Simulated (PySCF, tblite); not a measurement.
**C₅H₁₂AlFO₂: geometry, infrared bands and NMR shifts**

Aim: predict the infrared bands and NMR shifts of C₅H₁₂AlFO₂ (`C=C[C@@H](F)[O+]([AlH3-])COC`).

The runs use tblite 0.8.0 and PySCF 2.14.0, with density-fitted response routines of our own; the level of theory stands in each step. All values are computed, except where a source is named. Atoms are numbered from 0 throughout.

### 1 The starting structure

21 atoms, charge 0, multiplicity 1; geometry from: force field or distance geometry start.

Bonds of the start (Å): C0–C1 1.33, C1–C2 1.52, C2–F3 1.38, C2–O4 1.43, O4–Al5 1.90, O4–C6 1.42, C6–O7 1.42, O7–C8 1.42, C0–H9 1.09, C0–H10 1.08, C1–H11 1.09, C2–H12 1.10, Al5–H13 1.60, Al5–H14 1.60, Al5–H15 1.60, C6–H16 1.12, C6–H17 1.12, C8–H18 1.11, C8–H19 1.11, C8–H20 1.10.

### 2 Geometry optimisation with GFN2-xTB

The job: settings as JSON, then the geometry in Å.

```
{"job": {"kind": "relax", "xc": "GFN2-xTB", "basis": "xTB"}, "charge": 0, "multiplicity": 1}
C     -0.306600     3.011600    -0.083100
C     -0.869200     2.142700     0.753300
C     -0.304100     0.739700     0.917000
F     -0.988000     0.087100     1.924300
O     -0.375100     0.028900    -0.320200
Al    -2.143500    -0.482600    -0.775700
C      0.457600    -1.122000    -0.272300
O      1.822100    -0.725500    -0.248500
C      2.642600    -1.867900    -0.089200
H     -0.732400     4.012500    -0.168900
H      0.541700     2.740000    -0.688600
H     -1.726500     2.436500     1.357900
H      0.735800     0.871000     1.260500
H     -2.153400    -1.086500    -2.253900
H     -3.106900     0.797800    -0.712600
H     -2.654300    -1.588600     0.269000
H      0.206800    -1.746100     0.628900
H      0.296100    -1.758000    -1.179100
H      2.489800    -2.591100    -0.911800
H      2.464000    -2.349600     0.900200
H      3.694500    -1.532800    -0.111000
```

On the command line:

```
$ OMP_NUM_THREADS=1 python probes_run.py task.json out
```

This one command runs all jobs of the session in turn.

Output:

```text
step      E/eV     max force
  0    -836.15495    2.497
  1    -836.35021    1.878
  2    -836.53180    1.015
  3    -836.58262    0.953
  4    -836.63294    0.527
  5    -836.66978    0.292
  6    -836.67817    0.321
  7    -836.69249    0.298
  8    -836.70201    0.236
  9    -836.71134    0.234
 10    -836.71957    0.262
 11    -836.73078    0.264
 12    -836.74395    0.250
 13    -836.75601    0.253
 14    -836.76422    0.178
 15    -836.76936    0.145
 16    -836.77308    0.137
 17    -836.77610    0.140
 18    -836.77850    0.126
 19    -836.78052    0.122
 20    -836.78237    0.121
 21    -836.78384    0.091
 22    -836.78494    0.080
 23    -836.78605    0.075
 24    -836.78775    0.129
 25    -836.79076    0.181
 26    -836.79568    0.210
 27    -836.80226    0.196
 28    -836.80902    0.161
 29    -836.81532    0.172
 30    -836.82249    0.256
 31    -836.83188    0.313
 32    -836.84180    0.268
 33    -836.84991    0.174
 34    -836.85513    0.152
 35    -836.85741    0.163
 36    -836.86040    0.132
 37    -836.86273    0.091
 38    -836.86608    0.116
 39    -836.86780    0.107
 40    -836.87057    0.108
 41    -836.87242    0.087
 42    -836.87400    0.071
 43    -836.87549    0.078
 44    -836.87722    0.077
 45    -836.87885    0.098
 46    -836.88046    0.112
 47    -836.88220    0.108
 48    -836.88403    0.088
 49    -836.88555    0.068
 50    -836.88662    0.071
 51    -836.88753    0.073
 52    -836.88857    0.079
 53    -836.88968    0.073
 54    -836.89070    0.063
 55    -836.89171    0.073
 56    -836.89292    0.091
 57    -836.89444    0.100
 58    -836.89608    0.077
 59    -836.89755    0.094
 60    -836.89899    0.096
 61    -836.90073    0.090
 62    -836.90284    0.114
 63    -836.90471    0.095
 64    -836.90602    0.070
 65    -836.90686    0.057
 66    -836.90757    0.058
 67    -836.90827    0.058
 68    -836.90931    0.079
 69    -836.91055    0.099
 70    -836.91186    0.087
 71    -836.91315    0.075
 72    -836.91416    0.060
 73    -836.91485    0.051
 74    -836.91546    0.063
 75    -836.91605    0.053
 76    -836.91669    0.050
 77    -836.91730    0.046
 78    -836.91775    0.043
 79    -836.91822    0.041
 80    -836.91868    0.055
 81    -836.91915    0.054
 82    -836.91953    0.036
 83    -836.91980    0.033
 84    -836.92005    0.034
 85    -836.92039    0.050
 86    -836.92085    0.054
 87    -836.92135    0.039
 88    -836.92178    0.043
 89    -836.92214    0.044
 90    -836.92250    0.051
 91    -836.92287    0.043
 92    -836.92319    0.031
 93    -836.92344    0.036
 94    -836.92373    0.051
 95    -836.92415    0.058
 96    -836.92468    0.052
 97    -836.92524    0.051
 98    -836.92583    0.053
 99    -836.92651    0.072
100    -836.92739    0.076
101    -836.92831    0.071
102    -836.92926    0.070
103    -836.93016    0.070
104    -836.93146    0.094
105    -836.93273    0.079
106    -836.93387    0.070
107    -836.93446    0.074
108    -836.93510    0.063
109    -836.93564    0.063
110    -836.93644    0.072
111    -836.93691    0.073
112    -836.93748    0.054
113    -836.93824    0.057
114    -836.93910    0.066
115    -836.93995    0.075
116    -836.94095    0.123
117    -836.94274    0.151
118    -836.94696    0.177
119    -836.94996    0.193
120    -836.95226    0.110
121    -836.92959    0.688
122    -836.95494    0.096
123    -836.95605    0.096
124    -836.95498    0.389
125    -836.96033    0.091
126    -836.96211    0.091
127    -836.95959    0.493
128    -836.96767    0.084
129    -836.96987    0.088
130    -836.97343    0.245
131    -836.97576    0.086
132    -836.97708    0.072
133    -836.97949    0.083
134    -836.98060    0.091
135    -836.98229    0.090
136    -836.98634    0.119
137    -836.99100    0.129
138    -836.99589    0.318
139    -837.00384    0.283
140    -837.01284    0.315
141    -837.02175    0.326
142    -837.02824    0.148
143    -837.03363    0.299
144    -837.03478    0.379
145    -837.04208    0.114
146    -837.04423    0.104
147    -837.04715    0.119
148    -837.04976    0.112
149    -837.05198    0.115
150    -837.05402    0.113
151    -837.05569    0.086
152    -837.05730    0.109
153    -837.05887    0.104
154    -837.06078    0.083
155    -837.06296    0.093
156    -837.06495    0.071
157    -837.06654    0.070
158    -837.06764    0.079
159    -837.06859    0.079
160    -837.06973    0.079
161    -837.07113    0.074
162    -837.07270    0.083
163    -837.07408    0.123
164    -837.07558    0.122
165    -837.07707    0.148
166    -837.07864    0.083
167    -837.07996    0.108
168    -837.08129    0.100
169    -837.08279    0.101
170    -837.08513    0.092
171    -837.08731    0.117
172    -837.08883    0.116
173    -837.09011    0.120
174    -837.09151    0.095
175    -837.09328    0.069
176    -837.09499    0.077
177    -837.09802    0.097
178    -837.09942    0.071
179    -837.10052    0.052
180    -837.10124    0.079
181    -837.10213    0.115
182    -837.10286    0.128
183    -837.10351    0.108
184    -837.10443    0.060
185    -837.10520    0.035
186    -837.10559    0.046
187    -837.10603    0.047
188    -837.10646    0.048
189    -837.10695    0.039
190    -837.10744    0.046
191    -837.10790    0.047
192    -837.10832    0.044
193    -837.10875    0.041
194    -837.10925    0.048
195    -837.10979    0.060
196    -837.11026    0.049
197    -837.11064    0.053
198    -837.11095    0.043
199    -837.11124    0.043
200    -837.11148    0.040
201    -837.11164    0.022
202    -837.11174    0.019
203    -837.11182    0.017
204    -837.11190    0.018
205    -837.11198    0.018
206    -837.11205    0.017
207    -837.11211    0.017
208    -837.11217    0.018
209    -837.11224    0.019
210    -837.11233    0.020
211    -837.11245    0.022
212    -837.11259    0.033
213    -837.11275    0.042
214    -837.11295    0.048
215    -837.11327    0.045
216    -837.11382    0.058
217    -837.11465    0.071
218    -837.11559    0.068
219    -837.11650    0.057
220    -837.11702    0.033
221    -837.11727    0.031
222    -837.11750    0.032
223    -837.11767    0.055
224    -837.11782    0.048
225    -837.11792    0.023
226    -837.11800    0.017
227    -837.11806    0.020
228    -837.11814    0.026
229    -837.11822    0.028
230    -837.11829    0.029
231    -837.11837    0.022
232    -837.11844    0.020
233    -837.11852    0.016
234    -837.11862    0.022
235    -837.11871    0.029
236    -837.11879    0.029
237    -837.11885    0.020
238    -837.11892    0.016
239    -837.11898    0.018
240    -837.11905    0.015
241    -837.11912    0.015
242    -837.11921    0.019
243    -837.11933    0.031
244    -837.11946    0.031
245    -837.11958    0.021
246    -837.11969    0.021
247    -837.11980    0.021
248    -837.11992    0.032
249    -837.12006    0.034
250    -837.12020    0.027
251    -837.12032    0.019
252    -837.12040    0.017
253    -837.12044    0.014
254    -837.12047    0.011
255    -837.12049    0.009
```

Relaxation path: (not every step is listed)

| step | energy from step 0 (eV) | largest force (eV/Å) |
| --- | --- | --- |
| 0 | 0.0000 | 2.4975 |
| 1 | -0.1953 | 1.8784 |
| 2 | -0.3768 | 1.0151 |
| 3 | -0.4277 | 0.9526 |
| 4 | -0.4780 | 0.5268 |
| 5 | -0.5148 | 0.2920 |
| 6 | -0.5232 | 0.3213 |
| 7 | -0.5375 | 0.2984 |
| 8 | -0.5471 | 0.2365 |
| 32 | -0.6869 | 0.2676 |
| 56 | -0.7380 | 0.0912 |
| 80 | -0.7637 | 0.0549 |
| 104 | -0.7765 | 0.0945 |
| 128 | -0.8127 | 0.0841 |
| 152 | -0.9024 | 0.1086 |
| 176 | -0.9400 | 0.0774 |
| 200 | -0.9565 | 0.0405 |
| 224 | -0.9629 | 0.0479 |
| 248 | -0.9650 | 0.0318 |
| 250 | -0.9652 | 0.0275 |
| 251 | -0.9654 | 0.0193 |
| 252 | -0.9655 | 0.0166 |
| 253 | -0.9655 | 0.0144 |
| 254 | -0.9655 | 0.0112 |
| 255 | -0.9655 | 0.0090 |

Close pairs (by a distance rule), those that changed most:

| bond | before (Å) | after (Å) | change (Å) |
| --- | --- | --- | --- |
| C6–O7 | 1.421 | 1.371 | -0.050 |
| Al5–H14 | 1.604 | 1.562 | -0.042 |
| C2–O4 | 1.429 | 1.397 | -0.031 |
| C6–H16 | 1.125 | 1.096 | -0.029 |
| C1–C2 | 1.521 | 1.496 | -0.025 |
| Al5–H15 | 1.605 | 1.581 | -0.024 |
| C8–H19 | 1.115 | 1.093 | -0.022 |
| C6–H17 | 1.119 | 1.101 | -0.018 |

The end geometry stands in the next job.

### 3 Infrared spectrum with GFN2-xTB

The job: settings as JSON, then the geometry in Å.

```
{"job": {"kind": "ir", "xc": "GFN2-xTB", "basis": "xTB"}, "charge": 0, "multiplicity": 1}
C     -0.078042     2.872146    -0.213973
C     -0.820527     2.038584     0.489792
C     -0.260923     0.813113     1.140815
F     -0.851900     0.619466     2.367760
O     -0.516301    -0.323200     0.368749
Al    -1.749470    -0.819038    -0.999922
C      0.240713    -1.472235     0.763882
O      1.591551    -1.272271     0.644445
C      2.090412    -1.311998    -0.685777
H     -0.504215     3.740632    -0.683591
H      0.978961     2.714953    -0.356771
H     -1.878832     2.184265     0.644184
H      0.822091     0.894855     1.332565
H     -0.694304    -1.291547    -2.076433
H     -2.481256     0.542773    -1.220764
H     -2.482173    -1.972078    -0.204211
H      0.035695    -1.693750     1.817010
H     -0.139744    -2.278187     0.117750
H      1.626767    -0.539837    -1.306780
H      1.901542    -2.291643    -1.132821
H      3.161035    -1.138062    -0.609448
```

Output:

```text
mode    cm-1     km/mol
  1      33.0      1.57
  2      56.6      0.75
  3      83.0      1.01
  4     108.6      2.11
  5     128.3      2.97
  6     141.9      1.24
  7     168.8      0.77
  8     202.6      4.49
  9     222.2      2.63
 10     271.5      3.04
 11     287.6      9.95
 12     349.7      3.64
 13     412.4     10.60
 14     465.8      5.50
 15     521.4     32.44
 16     540.4     29.73
 17     587.5      3.20
 18     614.0      4.50
 19     659.0     17.30
 20     762.6    313.33
 21     775.1    271.69
 22     809.3    721.98
 23     900.9     60.07
 24     905.2      6.42
 25     923.8     85.29
 26     949.4     43.00
 27     965.5    182.70
 28    1001.4     63.67
 29    1038.8     53.04
 30    1077.3     65.34
 31    1123.9     42.75
 32    1127.1     69.04
 33    1141.5     18.17
 34    1179.6     38.13
 35    1234.2      6.09
 36    1252.0      2.23
 37    1285.1      1.47
 38    1294.2     14.64
 39    1320.8      8.02
 40    1394.1      2.12
 41    1399.9      6.20
 42    1416.1      4.25
 43    1452.4     10.01
 44    1468.9     14.13
 45    1620.2    434.27
 46    1636.6    171.40
 47    1705.8      1.12
 48    1709.7    320.68
 49    2869.8      9.38
 50    2871.9     38.25
 51    2944.1     19.40
 52    2953.5     11.02
 53    2960.6     23.05
 54    3038.7      9.02
 55    3093.5      1.64
 56    3102.8     12.06
 57    3145.7      9.62
```

Which atoms move in the most intense modes:

| cm⁻¹ | km/mol | atoms |
| --- | --- | --- |
| 763 | 313.3 | H13 51 %, H14 33 % |
| 775 | 271.7 | H15 60 %, H14 24 % |
| 809 | 722.0 | H13 38 %, H15 26 %, H14 24 % |
| 924 | 85.3 | C6 35 %, O4 31 % |
| 966 | 182.7 | C2 49 %, O4 14 % |
| 1620 | 434.3 | H15 52 %, H13 42 % |
| 1637 | 171.4 | H13 54 %, H15 44 % |
| 1710 | 320.7 | H14 96 % |

### 4 NMR shieldings: PBE0/pcSseg-1

The job, as its differences from that of step 3:

```diff
@@ -1,2 +1,2 @@
-{"job": {"kind": "ir", "xc": "GFN2-xTB", "basis": "xTB"}, "charge": 0, "multiplicity": 1}
+{"job": {"kind": "nmr", "xc": "PBE0", "basis": "pcSseg-1"}, "charge": 0, "multiplicity": 1}
 C     -0.078042     2.872146    -0.213973
```

Level: GIAO PBE0/pcSseg-1 NMR shielding, non-relativistic, gas phase.

Output:

```text
coarse grid: 17752 points
cycle   1  E = -689.5440222381  dE =  1.085e+00  |g| = 8.074e-01  |ddm| = 3.878e+00
cycle   2  E = -689.4645914769  dE =  7.943e-02  |g| = 1.085e+00  |ddm| = 1.107e+00
cycle   3  E = -689.6602913154  dE = -1.957e-01  |g| = 9.816e-02  |ddm| = 6.688e-01
cycle   4  E = -689.6615735923  dE = -1.282e-03  |g| = 5.476e-02  |ddm| = 1.007e-01
cycle   5  E = -689.6621378694  dE = -5.643e-04  |g| = 1.205e-02  |ddm| = 4.114e-02
cycle   6  E = -689.6621627980  dE = -2.493e-05  |g| = 4.251e-03  |ddm| = 1.056e-02
cycle   7  E = -689.6621670514  dE = -4.253e-06  |g| = 6.588e-04  |ddm| = 3.619e-03
final grid: 166416 points
cycle   8  E = -689.7433839313  dE = -5.468e-05  |g| = 1.367e-02  |ddm| = 3.338e-02
cycle   9  E = -689.7433594133  dE =  2.452e-05  |g| = 1.835e-02  |ddm| = 1.703e-02
cycle  10  E = -689.7434181413  dE = -5.873e-05  |g| = 1.322e-03  |ddm| = 9.784e-03
cycle  11  E = -689.7434185266  dE = -3.854e-07  |g| = 2.585e-04  |ddm| = 1.262e-03
cycle  12  E = -689.7434185361  dE = -9.446e-09  |g| = 1.632e-04  |ddm| = 2.934e-04
cycle  13  E = -689.7434185413  dE = -5.230e-09  |g| = 2.923e-05  |ddm| = 1.151e-04
cycle  14  E = -689.7434185415  dE = -1.814e-10  |g| = 1.004e-05  |ddm| = 3.072e-05
converged SCF energy = -689.7434185415

GIAO shielding tensors (ppm)
atom      isotropic    diamagn.    paramagn.     s11        s22        s33       span
  0 C       57.093     255.844    -198.751    -57.852     59.544    169.589    227.441
  1 C       43.163     257.777    -214.614    -75.099     55.030    149.556    224.655
  2 C       77.719     243.506    -165.788     57.162     69.871    106.123     48.961
  3 F      329.746     474.251    -144.505    234.593    371.176    383.467    148.874
  4 O      224.585     407.864    -183.280    190.261    213.852    269.640     79.379
  5 Al     418.000     797.258    -379.259    406.637    415.657    431.706     25.069
  6 C       88.687     244.516    -155.829     57.836     92.854    115.370     57.534
  7 O      285.819     395.721    -109.902    226.009    309.576    321.873     95.864
  8 C      126.427     247.080    -120.653     91.949    110.006    177.326     85.377
  9 H       25.819      28.305      -2.486     23.286     25.088     29.083      5.797
 10 H       25.949      32.653      -6.705     22.177     25.189     30.481      8.304
 11 H       24.920      31.037      -6.117     22.897     24.331     27.533      4.636
 12 H       25.327      32.379      -7.052     22.514     26.378     27.089      4.576
 13 H       27.435      32.103      -4.668     23.636     27.754     30.915      7.279
 14 H       27.332      31.758      -4.426     22.999     28.142     30.856      7.857
 15 H       27.537      30.933      -3.396     24.314     26.148     32.148      7.834
 16 H       26.048      29.715      -3.667     21.316     26.784     30.045      8.729
 17 H       25.990      31.585      -5.595     20.939     27.754     29.276      8.337
 18 H       27.558      32.916      -5.358     23.613     26.874     32.188      8.575
 19 H       28.155      29.354      -1.199     25.130     25.320     34.015      8.885
 20 H       27.880      29.002      -1.122     24.165     25.564     33.910      9.745
```

Wall time 79 s (1 thread of Arm Neoverse N1, shared host); peak memory 0.9 GiB.

Shifts follow as δ = σ(reference) − σ, with reference shieldings (ppm) from runs at the same level and on the same kind of geometry: ¹H TMS 31.72, ¹³C TMS 186.9, ¹⁹F CFCl3 170.9, ¹⁷O H2O 336.1, ²⁷Al AlH4- 490.0. The references are single molecules in the gas phase, so shifts against H2O, NH3, PH3, H3PO4 or CFCl3 are not on the usual liquid scales and can be off by tens of ppm. Shifts against hydride references such as AlH4− lie on their own scale. Atoms listed in one row are averaged.

| atoms | environment | σ (ppm) | δ (ppm) |
| --- | --- | --- | --- |
| C1 | alkene CH | 43.2 | 143.8 |
| C0 | terminal =CH2 carbon | 57.1 | 129.8 |
| C2 | allylic sp3 CH bonded to F and O | 77.7 | 109.2 |
| C6 | sp3 CH2 bonded to 2 O | 88.7 | 98.2 |
| C8 | methyl carbon bonded to O | 126.4 | 60.5 |
| H11 | hydrogen on an alkene CH | 24.92 | 6.80 |
| H12 | hydrogen on an allylic sp3 CH bonded to F and O | 25.33 | 6.39 |
| H9 | hydrogen on a terminal =CH2 carbon | 25.82 | 5.90 |
| H10 | hydrogen on a terminal =CH2 carbon | 25.95 | 5.77 |
| H17 | hydrogen on an sp3 CH2 bonded to 2 O | 25.99 | 5.73 |
| H16 | hydrogen on an sp3 CH2 bonded to 2 O | 26.05 | 5.67 |
| H13, H14, H15 | hydrogen on an aluminium bonded to O | 27.43 | 4.28 |
| H18, H19, H20 | hydrogen on a methyl carbon bonded to O | 27.86 | 3.85 |
| F3 | fluorine on an sp3 carbon | 329.7 | -158.8 |
| O4 | donor oxygen of a Lewis adduct | 224.6 | 111.5 |
| O7 | ether oxygen | 285.8 | 50.3 |
| Al5 | aluminium bonded to O, 3 H | 418.0 | 72.0 |

The run also stored atomic charges by several schemes (e):

| atoms | Mulliken | IAO | Hirshfeld | ESP fit |
| --- | --- | --- | --- | --- |
| C0 | -0.11 | -0.28 | -0.07 | -0.43 |
| C1 | -0.26 | -0.15 | -0.05 | -0.14 |
| C2 | 0.50 | 0.34 | 0.15 | 0.28 |
| F3 | -0.32 | -0.31 | -0.10 | -0.24 |
| O4 | -0.66 | -0.34 | -0.05 | -0.15 |
| Al5 | 0.73 | 0.47 | 0.29 | 0.74 |
| C6 | 0.32 | 0.13 | 0.09 | 0.09 |
| O7 | -0.51 | -0.37 | -0.13 | -0.32 |
| C8 | -0.05 | -0.21 | -0.03 | -0.15 |

Mayer bond orders: C0–C1 1.96, C1–C2 1.04, C2–F3 0.89, C2–O4 0.83, O4–Al5 0.27, O4–C6 0.76, C6–O7 1.03, O7–C8 0.88.

### 5 Outcome

| quantity | value |
| --- | --- |
| strongest single infrared mode (GFN2-xTB) | 809 cm⁻¹, 722 km/mol |
| zero-point energy (GFN2-xTB) | 96.8 kcal/mol |
| ¹³C shifts against TMS (PBE0/pcSseg-1) | 143.8, 129.8, 109.2, 98.2, 60.5 ppm |
| ¹H shifts against TMS (PBE0/pcSseg-1, means over atoms taken as alike) | 6.80, 6.39, 5.90, 5.77, 5.73, 5.67, 4.28, 3.85 ppm |
| ¹⁹F shifts against CFCl3 (PBE0/pcSseg-1) | -158.8 ppm |
| ¹⁷O shifts against H2O (PBE0/pcSseg-1) | 111.5, 50.3 ppm |
| ²⁷Al shifts against AlH4- (PBE0/pcSseg-1) | 72.0 ppm |

What this shows: The optimisation took 255 steps and gained 0.966 eV; among the close pairs (by a distance rule), C6–O7 changed most, from 1.421 to 1.371 Å. All 57 modes are real, so the xTB geometry is a minimum. The strongest single mode, at 809 cm⁻¹, has its largest shares on H13, H15 and H14 (the list is cut at 3 atoms). Unscaled tight-binding wavenumbers are off by several per cent, some by more. Its intensities can rank the bands wrongly. The most deshielded carbon is C1 (alkene CH), at 143.8 ppm: the olefinic region. The most deshielded hydrogen is H11 (hydrogen on an alkene CH), at 6.80 ppm: olefinic region.
